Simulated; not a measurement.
Crystal: PtSe.

```
Pt Se
1.0
     0.00000    3.03745    3.03745
     3.03745    0.00000    3.03745
     3.03745    3.03745    0.00000
Pt Se
1 1
Direct
  0.00000 0.00000 0.00000
  0.25000 0.25000 0.25000
```

The cell comes from a database or a generator and needn't be the stable form of this composition.

* Program: an electronic-structure code
* Task: relaxation of cell and atoms
* Functional: r2SCAN
* Dispersion: D4
* Potentials or basis: built-in PAW
* Cutoff: 500 eV (not typed: the program's choice for these potentials)
* k mesh: 8 × 8 × 8
* Occupations: fermi-dirac, width 0.05 eV
* Spin: no spin polarisation

At the start: volume 28.02 Å³/atom.

**Question.** How do energy, volume and symmetry change on relaxing?

**Answer.** It ends after 6 steps and the volume is 22.24 Å³/atom (-20.6 %); space group F-43m (No. 216, to 0.05 Å).

Step by step:
| step | energy change (eV) | largest force (eV/Å) | volume (Å³) |
| --- | --- | --- | --- |
| 1 | 0.0000 | 0.0000 | 56.05 |
| 2 | -0.5570 | 0.0000 | 48.24 |
| 3 | -0.5987 | 0.0000 | 42.02 |
| 4 | -0.6506 | 0.0000 | 44.66 |
| 5 | -0.6509 | 0.0000 | 44.49 |
| 6 | -0.6497 | 0.0000 | 44.49 |

Final structure:
```
CELL_PARAMETERS angstrom
0.00000 2.81232 2.81232
2.81232 0.00000 2.81232
2.81232 2.81232 0.00000
ATOMIC_POSITIONS crystal
Pt 0.00000 0.00000 0.00000
Se 0.25000 0.25000 0.25000
```

Caveat: the volume moved by over 15 %; the plane-wave basis is chosen anew once the cell has moved, so the energies of steps on either side of that aren't comparable; pairwise dispersion overbinds metals, which lowers pressure and volume; the PAW data sets come from PBE, with cores solved anew for the run's functional, which leaves a small shift of forces and pressure.

Cost: the r2SCAN+D4 cell relaxation behind this (2 atoms in its input) took 25 s (wall time) on 2 threads of Arm Neoverse V2, with a peak memory of 0.5 GiB. The command was `dft run input.yaml --threads 2 --pin off --max-ram 5632MiB --backend cpu --events-out ev --progress --plain --runs-dir out`. The host was shared, and the program was a development build.
